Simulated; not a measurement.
# Cs2Au: from a guess to a relaxed structure, part 2 of 2

Where does this trial cell of Cs2Au go when cell and atoms are let free, and does the end survive a random kick?

DFT PBE, scalar-relativistic, plane waves, PAW.

## (6) Kick test: the unmoved cell on a coarse mesh

The input, input.yaml:

```yaml
crystal:
  lattice:
    - [5.2622019932, 0.0, 0.0]
    - [-2.6311009966, 4.5572006059, 0.0]
    - [0.0, 0.0, 17.6219694]
  atoms:
    - { symbol: Cs, position: [0.3333333333, 0.6666666667, 0.1130325] }
    - { symbol: Cs, position: [0.3333333333, 0.6666666667, 0.6130325] }
    - { symbol: Cs, position: [0.6666666667, 0.3333333333, 0.3869675] }
    - { symbol: Cs, position: [0.6666666667, 0.3333333333, 0.8869675] }
    - { symbol: Au, position: [0.0, 0.0, 0.0] }
    - { symbol: Au, position: [0.0, 0.0, 0.5] }
basis:
  ecutwfc: 420
kpoints:
  mp_grid: { grid: [6, 6, 2] }
hamiltonian:
  xc: pbe
scf:
  occupations: { method: gaussian, width: 0.2 }
  lower_state_search: "off"
output:
  forces: true
  stress: true
  eigenvalues: true
```

Run with:

```sh
dft run input.yaml --threads 1 --pin off --max-ram 3072MiB --backend cpu --events-out ev --progress --plain --runs-dir out
```

Output (excerpt; [...] marks lines left out):

```text
Warning: RAYON_NUM_THREADS=1 ignored (pool sized by the plan → 1); use --threads N
[...]
Pseudopotentials: kind: paw
Pseudopotential: Cs, paw, valence charge 9, recommended cutoff 420 eV (normal), Cs.paw
Pseudopotential: Au, paw, valence charge 19, recommended cutoff 420 eV (normal), Au.paw
Functional definition: PBE
[...]
Crystal: 6 atoms, lattice volume = 422.591 Å³
[...]
  atom   3  Cs     0.00000000     0.00000000     0.00399423
  atom   4  Cs     0.00000000     0.00000000     0.00399423
  atom   5  Au    -0.00000000     0.00000000     0.00000000
  atom   6  Au     0.00000000    -0.00000000     0.00000000
[...]
--- Stress (GPa, compression-positive) ---
        0.019814      -0.000000       0.000000
       -0.000000       0.019814       0.000000
        0.000000       0.000000       0.022176
  P = ⅓ Tr σ = 0.0206 GPa (0.206 kbar)
--- Band table (eV; the first three rows and the last of 14) ---
[...]
```

Wall time 19 s (1 thread of Intel Xeon Platinum 8259CL at 2.50GHz (Skylake/Cascade Lake), shared host); peak memory 0.7 GiB.

The cell holds 6 atoms, 2 times the relaxed one.

## (7) Random kick, then relaxation

Atoms are moved at random (σ = 0.15 Å a coordinate) and the cell is strained at random (σ = 1.5 % a component).

The input, input.yaml:

```yaml
crystal:
  lattice:
    - [5.1668102871, -0.0167849957, 0.0145344962]
    - [-2.5979413762, 4.6299551214, 0.0109380521]
    - [0.048672865, 0.0703969983, 17.8990974346]
  atoms:
    - { symbol: Cs, position: [0.2987743661, 0.6681696082, 0.1166231475] }
    - { symbol: Cs, position: [0.4274595133, 0.6887169622, 0.6199272977] }
    - { symbol: Cs, position: [0.6593414854, 0.3564113091, 0.3757433564] }
    - { symbol: Cs, position: [0.6777974994, 0.3442769647, 0.8953449515] }
    - { symbol: Au, position: [-0.0562959328, -0.0471947049, -0.0029289422] }
    - { symbol: Au, position: [-0.0070769315, -0.0103801393, 0.495290189] }
basis:
  ecutwfc: 420
kpoints:
  mp_grid: { grid: [6, 6, 2] }
hamiltonian:
  xc: pbe
scf:
  occupations: { method: gaussian, width: 0.2 }
  lower_state_search: "off"
output:
  forces: true
  stress: true
  eigenvalues: true
relax:
  adjacent_minimum: "off"
  f_tol: 0.025
  max_steps: 60
  cell: { stress_tol: 0.25 }
```

Run with:

```sh
dft run input.yaml --threads 1 --pin off --max-ram 3072MiB --backend cpu --events-out ev --progress --plain --runs-dir out
```

Output:

```text
Warning: RAYON_NUM_THREADS=1 ignored (pool sized by the plan → 1); use --threads N
[... 9 set-up lines as earlier in the session ...]
Crystal: 6 atoms, lattice volume = 427.394 Å³
Basis set: ecut = 420 eV, 8339 PW (Γ), exchange–correlation on 72×72×240 points (8 copies of the dense FFT grid, shifted against one another)
Bands: 45, of which v1, the nominal top of the filled ones, is band 37 counted from 1 (36 counted from 0)
Symmetry: 1 space group operations
Space group: P1 (ITA 1), of the structure as read, at distance tolerance 7.5e-5 Å
k-points: 40 of 72 (time reversal used)
[... 8 set-up lines as earlier in the session ...]
SCF iter   1: F=—  HF=-48982.997112 eV  |F-HF|=—  |Δ(HF+E_count)|=         —  Δρ=1.22e-3  dr2=5.15e-2  ethr=1.77e-3  ⟨swp⟩=9.9  Hψ=8331  notcnv=0
preconditioner: auto → LDOS  [metal: Δε(μ)=0.007 eV  Ē_g=7.878 eV  σ=0.200 eV  W_gap=0.02  n_scr=64 (ndim 8)  ℏωp=12.7 eV  f_vac=0.161  D(μ)=5.00/eV (n_scr^D=26)  β→1.0]
SCF iter   2: F=—  HF=-48983.001976 eV  |F-HF|=—  |Δ(HF+E_count)|=   4.86e-3  Δρ=1.37e-3  dr2=1.70e-2  ethr=6.95e-5  ⟨swp⟩=2.0  Hψ=2628  notcnv=0
SCF iter   3: F=—  HF=-48982.999687 eV  |F-HF|=—  |Δ(HF+E_count)|=   2.29e-3  Δρ=8.13e-4  dr2=5.95e-3  ethr=2.29e-5  ⟨swp⟩=2.3  Hψ=3029  notcnv=0  defer=1
SCF iter   4: F=—  HF=-48982.998825 eV  |F-HF|=—  |Δ(HF+E_count)|=   8.62e-4  Δρ=2.60e-4  dr2=1.53e-3  ethr=8.04e-6  ⟨swp⟩=2.0  Hψ=2164  notcnv=0  defer=1
SCF iter   5: F=—  HF=-48982.998665 eV  |F-HF|=—  |Δ(HF+E_count)|=   1.60e-4  Δρ=1.29e-4  dr2=2.41e-4  ethr=2.06e-6  ⟨swp⟩=2.0  Hψ=2295  notcnv=0  defer=1
SCF iter   6: F=—  HF=-48982.998654 eV  |F-HF|=—  |Δ(HF+E_count)|=   1.11e-5  Δρ=2.94e-5  dr2=3.00e-5  ethr=3.26e-7  ⟨swp⟩=2.0  Hψ=2299  notcnv=0  defer=1
SCF iter   7: F=—  HF=-48982.998771 eV  |F-HF|=—  |Δ(HF+E_count)|=   1.17e-4  Δρ=1.55e-5  dr2=2.61e-6  ethr=4.06e-8  ⟨swp⟩=2.0  Hψ=2762  notcnv=0
SCF iter   8: F=—  HF=-48982.998771 eV  |F-HF|=—  |Δ(HF+E_count)|=   1.70e-7  Δρ=7.07e-6  dr2=3.59e-7  ethr=3.52e-9  ⟨swp⟩=2.0  Hψ=3169  notcnv=0
SCF iter   9: F=-48982.998771 eV  HF=-48982.998771 eV  |F-HF|=1.30e-8  |Δ(HF+E_count)|=   5.95e-8  Δρ=2.20e-6  dr2=7.62e-8  ethr=1.35e-10  ⟨swp⟩=13.1  Hψ=8427  notcnv=0
SCF 1 converged in 9 iterations: F = -48982.998771 eV  dr2 = 7.62e-8
relax step   1: F+E_penalty+E_count = -48982.99877121 eV  Δ(F+E_penalty+E_count) = +0.000e0 eV  max|allowed force component| = 2.299e-1 eV/Å  Δτ_max = 0.0000 Å  P = +0.031 GPa  Ω = 427.394 Å³  (9 SCF iters, dr2 threshold 1.00e-7 eV, accepted)
Crystal: 6 atoms, lattice volume = 432.003 Å³
Basis set: ecut = 420 eV, 8419 PW (Γ), exchange–correlation on 72×72×240 points (8 copies of the dense FFT grid, shifted against one another)
[... 2 set-up lines as earlier in the session ...]
iter 1 solved again at ethr=7.81e-4 eV; its pass at ethr=3.10e-3 eV (dr2=5.78e-1 eV) is discarded
SCF iter   1: F=—  HF=-48983.197594 eV  |F-HF|=—  |Δ(HF+E_count)|=         —  Δρ=8.46e-3  dr2=6.15e-1  ethr=7.81e-4  ⟨swp⟩=1.0  Hψ=8357  notcnv=0
eigensolver tolerance schedule calibrated: the retry pair's looser diagonalisation under-reported the residual by θ = 0.06 (0.10/decade); ethr = c·dr2/N_el runs at the constant in force after the calibration composes with the one it found (an armed cap, an earlier calibration), c = 9.9e-2
preconditioner: auto → LDOS  [metal: Δε(μ)=0.040 eV  Ē_g=7.901 eV  σ=0.200 eV  W_gap=0.11  n_scr=64 (ndim 8)  ℏωp=12.6 eV  f_vac=0.149  D(μ)=5.59/eV (n_scr^D=28)  β→1.0]
SCF iter   2: F=—  HF=-48983.238174 eV  |F-HF|=—  |Δ(HF+E_count)|=   4.06e-2  Δρ=8.56e-3  dr2=8.92e-1  ethr=7.81e-4  ⟨swp⟩=2.6  Hψ=3682  notcnv=0
SCF iter   3: F=—  HF=-48983.045794 eV  |F-HF|=—  |Δ(HF+E_count)|=   1.92e-1  Δρ=1.13e-3  dr2=2.33e-2  ethr=7.81e-4  ⟨swp⟩=2.0  Hψ=2473  notcnv=0
SCF iter   4: F=—  HF=-48983.042754 eV  |F-HF|=—  |Δ(HF+E_count)|=   3.04e-3  Δρ=3.66e-4  dr2=1.08e-3  ethr=3.13e-5  ⟨swp⟩=2.0  Hψ=2402  notcnv=0
SCF iter   5: F=—  HF=-48983.042595 eV  |F-HF|=—  |Δ(HF+E_count)|=   1.59e-4  Δρ=1.43e-4  dr2=2.38e-4  ethr=1.46e-6  ⟨swp⟩=2.0  Hψ=3181  notcnv=0
SCF iter   6: F=—  HF=-48983.042670 eV  |F-HF|=—  |Δ(HF+E_count)|=   7.46e-5  Δρ=4.95e-5  dr2=9.26e-5  ethr=3.20e-7  ⟨swp⟩=2.0  Hψ=2264  notcnv=0  defer=1
SCF iter   7: F=—  HF=-48983.042667 eV  |F-HF|=—  |Δ(HF+E_count)|=   2.64e-6  Δρ=2.44e-5  dr2=2.04e-5  ethr=1.24e-7  ⟨swp⟩=2.0  Hψ=1860  notcnv=0  defer=1
SCF iter   8: F=—  HF=-48983.042666 eV  |F-HF|=—  |Δ(HF+E_count)|=   1.11e-6  Δρ=1.13e-5  dr2=1.58e-6  ethr=2.74e-8  ⟨swp⟩=2.0  Hψ=2095  notcnv=0  defer=1
SCF iter   9: F=-48983.042666 eV  HF=-48983.042666 eV  |F-HF|=5.86e-8  |Δ(HF+E_count)|=   7.50e-8  Δρ=4.73e-6  dr2=1.65e-7  ethr=8.06e-10  ⟨swp⟩=11.3  Hψ=8223  notcnv=0
SCF 2 converged in 9 iterations: F = -48983.042666 eV  dr2 = 1.65e-7
relax step   2: F+E_penalty+E_count = -48983.04266563 eV  Δ(F+E_penalty+E_count) = -4.389e-2 eV  max|allowed force component| = 1.819e-1 eV/Å  Δτ_max = 0.1647 Å  P = -0.020 GPa  Ω = 432.003 Å³  energy of the carried Pulay correction = -1.269e-4 eV  (9 SCF iters, dr2 threshold 6.00e-7 eV, accepted)
Crystal: 6 atoms, lattice volume = 429.131 Å³
Basis set: ecut = 420 eV, 8405 PW (Γ), exchange–correlation on 72×72×240 points (8 copies of the dense FFT grid, shifted against one another)
iter 1 solved again at ethr=1.12e-3 eV; its pass at ethr=3.10e-3 eV (dr2=8.29e-1 eV) is discarded
SCF iter   1: F=—  HF=-48983.263484 eV  |F-HF|=—  |Δ(HF+E_count)|=         —  Δρ=8.27e-3  dr2=8.62e-1  ethr=1.12e-3  ⟨swp⟩=1.0  Hψ=8727  notcnv=0
preconditioner: auto → LDOS  [metal: Δε(μ)=0.027 eV  Ē_g=7.887 eV  σ=0.200 eV  W_gap=0.07  n_scr=64 (ndim 8)  ℏωp=12.7 eV  f_vac=0.177  D(μ)=5.65/eV (n_scr^D=30)  β→1.0]
SCF iter   2: F=—  HF=-48983.283709 eV  |F-HF|=—  |Δ(HF+E_count)|=   2.02e-2  Δρ=7.94e-3  dr2=5.78e-1  ethr=1.12e-3  ⟨swp⟩=2.5  Hψ=3965  notcnv=0  defer=8
SCF iter   3: F=—  HF=-48983.122654 eV  |F-HF|=—  |Δ(HF+E_count)|=   1.61e-1  Δρ=8.88e-4  dr2=1.52e-2  ethr=7.81e-4  ⟨swp⟩=2.0  Hψ=2650  notcnv=0  defer=16
SCF iter   4: F=—  HF=-48983.121506 eV  |F-HF|=—  |Δ(HF+E_count)|=   1.15e-3  Δρ=7.02e-4  dr2=3.90e-3  ethr=2.06e-5  ⟨swp⟩=2.0  Hψ=2252  notcnv=0  defer=16
SCF iter   5: F=—  HF=-48983.120833 eV  |F-HF|=—  |Δ(HF+E_count)|=   6.73e-4  Δρ=2.02e-4  dr2=5.44e-4  ethr=5.27e-6  ⟨swp⟩=2.0  Hψ=2987  notcnv=0  defer=16
SCF iter   6: F=—  HF=-48983.120944 eV  |F-HF|=—  |Δ(HF+E_count)|=   1.11e-4  Δρ=6.39e-5  dr2=1.11e-4  ethr=7.35e-7  ⟨swp⟩=2.0  Hψ=2355  notcnv=0  defer=19
SCF iter   7: F=—  HF=-48983.120950 eV  |F-HF|=—  |Δ(HF+E_count)|=   5.75e-6  Δρ=2.37e-5  dr2=1.31e-5  ethr=1.50e-7  ⟨swp⟩=2.0  Hψ=1898  notcnv=0  defer=19
SCF iter   8: F=—  HF=-48983.120950 eV  |F-HF|=—  |Δ(HF+E_count)|=   1.09e-7  Δρ=1.37e-5  dr2=2.95e-6  ethr=1.77e-8  ⟨swp⟩=2.0  Hψ=2171  notcnv=0  defer=19
SCF iter   9: F=-48983.120950 eV  HF=-48983.120950 eV  |F-HF|=2.52e-7  |Δ(HF+E_count)|=   2.02e-7  Δρ=4.43e-6  dr2=4.29e-7  ethr=8.11e-10  ⟨swp⟩=11.1  Hψ=9041  notcnv=0
SCF 3 converged in 9 iterations: F = -48983.120950 eV  dr2 = 4.29e-7
relax step   3: F+E_penalty+E_count = -48983.12094998 eV  Δ(F+E_penalty+E_count) = -7.828e-2 eV  max|allowed force component| = 8.055e-2 eV/Å  Δτ_max = 0.2000 Å  P = -0.019 GPa  Ω = 429.131 Å³  energy of the carried Pulay correction = -4.799e-5 eV  (9 SCF iters, dr2 threshold 6.00e-7 eV, accepted)
[... 14 lines left out ...]
relax step   4: F+E_penalty+E_count = -48983.13655398 eV  Δ(F+E_penalty+E_count) = -1.560e-2 eV  max|allowed force component| = 7.976e-3 eV/Å  Δτ_max = 0.1137 Å  P = -0.001 GPa  Ω = 425.487 Å³  energy of the carried Pulay correction = +5.289e-5 eV  (9 SCF iters, dr2 threshold 4.05e-7 eV, accepted)
[... 15 lines left out ...]
relax step   5: F+E_penalty+E_count = -48983.13672956 eV  Δ(F+E_penalty+E_count) = -1.756e-4 eV  max|allowed force component| = 8.110e-3 eV/Å  Δτ_max = 0.0270 Å  P = +0.014 GPa  Ω = 425.571 Å³  energy of the carried Pulay correction = +5.054e-5 eV  (10 SCF iters, accepted)
Initial wavefunctions: pseudopotential atomic-orbital guess (no wavefunctions were taken with the density)
iter 1 solved again at ethr=1.27e-6 eV; its pass at ethr=3.10e-3 eV (dr2=9.37e-4 eV) is discarded
SCF iter   1: F=—  HF=-48983.135798 eV  |F-HF|=—  |Δ(HF+E_count)|=         —  Δρ=5.48e-5  dr2=4.65e-7  ethr=1.27e-6  ⟨swp⟩=4.8  Hψ=13310  notcnv=0
eigensolver tolerance schedule: the retry pair's looser diagonalisation over-reported the residual by 2014.73 of it (diagonalisation noise at 4.65 of the residual, at the tolerance the schedule requests for it); recorded, not acted on — ethr = c·dr2/N_el stays at c = 1.0e-1
preconditioner: auto → LDOS  [metal: Δε(μ)=0.016 eV  Ē_g=7.901 eV  σ=0.200 eV  W_gap=0.05  n_scr=64 (ndim 8)  ℏωp=12.7 eV  f_vac=0.201  D(μ)=5.51/eV (n_scr^D=26)  β→1.0]
SCF iter   2: F=—  HF=-48983.136661 eV  |F-HF|=—  |Δ(HF+E_count)|=   8.63e-4  Δρ=4.13e-6  dr2=7.50e-8  ethr=6.28e-10  ⟨swp⟩=3.1  Hψ=3777  notcnv=0
SCF iter   3: F=—  HF=-48983.136661 eV  |F-HF|=—  |Δ(HF+E_count)|=   5.66e-8  Δρ=3.92e-6  dr2=7.58e-8  ethr=1.01e-10  ⟨swp⟩=2.0  Hψ=3309  notcnv=0
SCF iter   4: F=—  HF=-48983.136661 eV  |F-HF|=—  |Δ(HF+E_count)|=   4.98e-8  Δρ=1.34e-6  dr2=9.11e-9  ethr=1.01e-10  ⟨swp⟩=2.0  Hψ=2200  notcnv=0
SCF iter   5: F=-48983.136661 eV  HF=-48983.136661 eV  |F-HF|=1.60e-10  |Δ(HF+E_count)|=   1.31e-9  Δρ=3.43e-7  dr2=6.51e-10  ethr=2.03e-12  ⟨swp⟩=4.0  Hψ=6730  notcnv=0
SCF 6 converged in 5 iterations: F = -48983.136661 eV  dr2 = 6.51e-10
relax step   6: F+E_penalty+E_count = -48983.13666081 eV  Δ(F+E_penalty+E_count) = +6.875e-5 eV  max|allowed force component| = 8.116e-3 eV/Å  Δτ_max = 0.0000 Å  P = +0.014 GPa  Ω = 425.571 Å³  stress off target by 2.20e-2 GPa  SCF on the basis re-selected at this cell (its energy is not comparable with the rows above)  (5 SCF iters)
basis re-selected at this cell: Δ(F+E_penalty+E_count) = +6.875e-5 eV, ΔP = +0.000 GPa vs the last step (what re-selecting the basis moved, of the pressure what is left beyond the Pulay correction that the steps carried, after the strain that the cell walked since its last selection, with what the two solves' SCF thresholds leave and, on support functions, any second-order correction that the steps lacked; it is no measure of the basis error at this ecutwfc). This SCF's stress stands 2.20e-2 GPa from its target on what of the cell is left free (relax.cell.stress_tol is 2.50e-1 GPa) and its largest allowed force component is 8.12e-3 eV/Å (relax.f_tol is 2.50e-2 eV/Å): within both
SCF converged after 5 iterations
Free energy (F): -48983.136661 eV
Harris-Foulkes:  -48983.136661 eV  (|F-HF|=1.60e-10)
Internal energy: -48983.026435 eV  (E = F + TS)
E sigma→0 (E₀):  -48983.081548 eV
Entropy (-TS):   -0.110226 eV (-18.371 meV/atom)
Fermi energy:    4.112158 eV
--- Per-component energies (eV) ---
  E_band       = -1313.049851
  E_kinetic    = 1783.092810
  E_local      = -10806.289133  (includes V_loc(G=0)·N_el)
  E_nonlocal   = 266.600580
  E_hartree    = 4653.565401
  E_xc         = -1151.249937
  E_vxc        = -1052.885739  (∫ρ·V_xc dr)
  E_paw        = -39681.625231  (= ΣΔE_a)
  E_vpaw       = -810.699956  (= ΣTr[D̂ρ^β])
  E_aug_tail   = 0.002853  (compensation charges beyond the density's cutoff)
  E_ewald      = -4047.123778
  E_smearing   = -0.110226  (= −TS)
  E_closure    = -0.000000  (closes the sum)
  Σ components = -48983.136661   (vs F -48983.136661, Δ=0.00e0)
--- Forces (eV/Å), atoms counted from 1 ---
  atom   1  Cs     0.00020773     0.00231723     0.00794212
  atom   2  Cs     0.00158174    -0.00012216     0.00811516
  atom   3  Cs    -0.00164349     0.00025767    -0.00619509
  atom   4  Cs     0.00185758    -0.00054996    -0.00683451
  atom   5  Au    -0.00021284    -0.00101123    -0.00043104
  atom   6  Au    -0.00179033    -0.00089083    -0.00260181
  max |Σ_I F_I| component: 5.16e-6 eV/Å
--- Stress (GPa, compression-positive) ---
        0.020397      -0.003662       0.002316
       -0.003662       0.010032      -0.000238
        0.002316      -0.000238       0.011256
  P = ⅓ Tr σ = 0.0139 GPa (0.139 kbar)
--- Band table (eV; the first three rows and the last of 40) ---
  k-point 0: bands = ["-100.9925", "-100.9924", "-52.4473", "-52.4470", "-52.4467", "-52.4465", "-52.4317", "-52.4316", "-19.2273", "-19.2258", "-19.2156", "-19.2141", "-6.2255", "-6.1817", "-6.0311", "-6.0222", "-6.0217", "-6.0180", "-6.0178", "-5.9821", "-5.9785", "-5.9779", "-5.9742", "-5.9738", "0.3548", "0.3550", "0.3565", "0.3568", "0.3761", "0.3773", "0.3811", "0.3812", "0.3821", "0.3823", "0.5556", "0.6406", "3.2007", "3.9473", "4.1037", "5.3489", "5.9830", "5.9996", "6.0267", "6.0400", "6.1128"]
  k-point 1: bands = ["-100.9925", "-100.9924", "-52.4473", "-52.4470", "-52.4467", "-52.4465", "-52.4317", "-52.4316", "-19.2267", "-19.2265", "-19.2148", "-19.2147", "-6.2063", "-6.2062", "-6.0206", "-6.0205", "-6.0197", "-6.0194", "-6.0041", "-6.0036", "-5.9767", "-5.9763", "-5.9756", "-5.9754", "0.3548", "0.3550", "0.3565", "0.3568", "0.3767", "0.3769", "0.3815", "0.3816", "0.3817", "0.3820", "0.5966", "0.5969", "3.4349", "3.4354", "4.7740", "4.7744", "6.0023", "6.0047", "6.0199", "6.0220", "6.7196"]
  k-point 2: bands = ["-100.9925", "-100.9924", "-52.4473", "-52.4470", "-52.4467", "-52.4465", "-52.4317", "-52.4316", "-19.2246", "-19.2233", "-19.2144", "-19.2131", "-6.2070", "-6.1760", "-6.0782", "-6.0624", "-6.0301", "-6.0253", "-6.0218", "-6.0170", "-6.0072", "-5.9895", "-5.9846", "-5.9842", "0.3469", "0.3472", "0.3724", "0.3727", "0.3796", "0.3819", "0.3895", "0.3901", "0.3921", "0.3924", "0.7196", "0.7778", "3.4765", "4.0445", "4.2810", "5.2659", "5.4671", "5.6890", "6.0904", "6.1271", "6.4572"]
  k-point 39: bands = ["-100.9925", "-100.9924", "-52.4473", "-52.4470", "-52.4467", "-52.4466", "-52.4317", "-52.4316", "-19.2154", "-19.2147", "-19.2119", "-19.2114", "-6.2207", "-6.2202", "-6.1656", "-6.1641", "-6.0625", "-6.0605", "-6.0514", "-6.0508", "-6.0339", "-6.0309", "-6.0211", "-6.0209", "0.3144", "0.3152", "0.4002", "0.4007", "0.4049", "0.4053", "0.4400", "0.4401", "0.4407", "0.4409", "1.1881", "1.1884", "4.1078", "4.1299", "5.1166", "5.1440", "5.4948", "5.5304", "5.6489", "5.6761", "6.0498"]
--- Relaxed structure (5 steps of the walk, 5 accepted, 1 SCFs on fresh bases) ---
  F+E_penalty+E_count = -48983.13666081 eV   max|allowed force component| = 8.116e-3 eV/Å   (the final SCF, on the basis selected at the relaxed cell)
  cell:  # Å, volume = 425.5713 Å³
    - [5.2601609402525815, 0.001107714391717994, -0.015872143939104185]
    - [-2.6291083573335383, 4.567368010586465, 0.009127555441498156]
    - [-0.05522753537390657, 0.004261171668904287, 17.711639284651298]
  atoms:
    - { symbol: Cs, position: [0.3156877186985763, 0.6565689066466689, 0.11196242120970583] }
    - { symbol: Cs, position: [0.35420920314778837, 0.6747220849851145, 0.6121251831740689] }
    - { symbol: Cs, position: [0.6846013462359096, 0.34267119916018896, 0.3879566588997081] }
    - { symbol: Cs, position: [0.6450919045504937, 0.3257454320486284, 0.887823150089028] }
    - { symbol: Au, position: [-0.019537762027313246, -0.00864959580788759, -6.758814880859155e-5] }
    - { symbol: Au, position: [0.019947589294545168, 0.008941972967286653, 0.500200174676298] }
```

Run time: 8 min. Hardware: 1 thread of Intel Xeon Platinum 8259CL at 2.50GHz (Skylake/Cascade Lake), shared host; peak memory 1 GiB.

Relaxation path:

| step | energy from step 1 (eV/cell) | largest force component (eV/Å) | pressure (GPa) | volume (Å³) |
| --- | --- | --- | --- | --- |
| 1 | 0.0000 | 0.2299 | 0.03 | 427.39 |
| 2 | -0.0439 | 0.1819 | -0.02 | 432.00 |
| 3 | -0.1222 | 0.0805 | -0.02 | 429.13 |
| 4 | -0.1378 | 0.0080 | 0.00 | 425.49 |
| 5 | -0.1380 | 0.0081 | 0.01 | 425.57 |
| 6 | -0.1379 | 0.0081 | 0.01 | 425.57 |

Step 1 is the start. Step 6 repeats the geometry before it on a plane-wave basis chosen anew for that cell, so its energy need not be comparable with the rows above.

|  | before | after | change |
| --- | --- | --- | --- |
| a (Å) | 5.167 | 5.260 | +1.8 % |
| b (Å) | 5.309 | 5.270 | -0.7 % |
| c (Å) | 17.899 | 17.712 | -1.0 % |
| α (°) | 89.76 | 89.80 | 0.0 % |
| β (°) | 89.68 | 90.35 | +0.7 % |
| γ (°) | 119.48 | 119.91 | +0.4 % |
| volume (Å³/atom) | 71.23 | 70.93 | -0.4 % |
| shortest distance (Å) | 3.369 | 3.626 | +7.6 % |
| space group (0.01 Å) | P1 | P-1 | changed |

Change from the reference: +0.1 meV/atom, +0.7 % in volume. At a tolerance of 0.1 Å, which suits this loose relaxation, its space group is C2/m.

## (8) Summary of results

This closing draws on all 2 parts.

| quantity | value |
| --- | --- |
| symmetry at the end (tolerance 0.05 Å) | space group P-3m1 (No. 164) |
| conventional cell | a = 5.262 Å, b = 5.262 Å, c = 8.811 Å, α = 90.00°, β = 90.00°, γ = 120.00° |
| volume | 70.43 Å³/atom |
| energy over the elements | -0.23 eV/atom |
| gap on the mesh | none (metal) |

In words: The space group P-3m1 (No. 164) is kept, at nearly the size of the first guess. A negative formation energy is needed for stability but isn't enough; other structures and compounds were not set against it here. The kick test gives no clear verdict at this accuracy. Spin-orbit coupling is left out for Au.
